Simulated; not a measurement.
# CaGaSiH: the cost of one run

Method: reference: DFT, PBEsol, plane waves, PAW.

1 further run of the same task is left out (it didn't finish).

## Step 1: Starting point

It takes space group P3m1 (No. 156, trigonal). The conventional cell has a = 4.068 Å, b = 4.068 Å, c = 4.751 Å, α = 90.00°, β = 90.00°, γ = 120.00°. Around Ca (site symmetry 3m) lie 3 H at 2.38 Å. Ga (site symmetry 3m) is surrounded by 1 H at 1.73 Å and 3 Si at 2.42 Å. Si (site symmetry 3m) is surrounded by 3 Ga at 2.42 Å. H (site symmetry 3m) is surrounded by 1 Ga at 1.73 Å and 3 Ca at 2.38 Å.

As a file:

```
CELL_PARAMETERS angstrom
4.06798 0.00000 0.00000
-2.03399 3.52297 0.00000
0.00000 0.00000 4.75086
ATOMIC_POSITIONS crystal
Ca 0.33333 0.66667 0.99974
Ga 0.00000 0.00000 0.55697
Si 0.66667 0.33333 0.43751
H 0.00000 0.00000 0.92128
```

## Step 2: Baseline

The input, input.yaml:

```yaml
crystal:
  lattice:
    - [4.067977293, 0.0, 0.0]
    - [-2.0339886465, 3.5229716778, 0.0]
    - [0.0, 0.0, 4.7508591373]
  atoms:
    - { symbol: Ca, position: [0.3333333333, 0.6666666667, -0.000264272] }
    - { symbol: Ga, position: [0.0, 0.0, 0.5569730069] }
    - { symbol: Si, position: [0.6666666667, 0.3333333333, 0.4375134678] }
    - { symbol: H, position: [0.0, 0.0, 0.9212777974] }
kpoints:
  mp_grid: { grid: [6, 6, 4] }
hamiltonian:
  xc: pbesol
scf:
  occupations: { method: fixed }
  n_extra_bands: 5
output:
  forces: true
  stress: true
  eigenvalues: true
```

Run with:

```
> dft run input.yaml --threads 4 --pin off --max-ram 3686MiB --backend cpu --events-out ev --progress --plain --runs-dir out
```

**Question.** How long does this run take on 4 threads of Arm Neoverse N1, shared host, and how much memory does it need?

About 2 s, with a peak of 0.37 GiB.
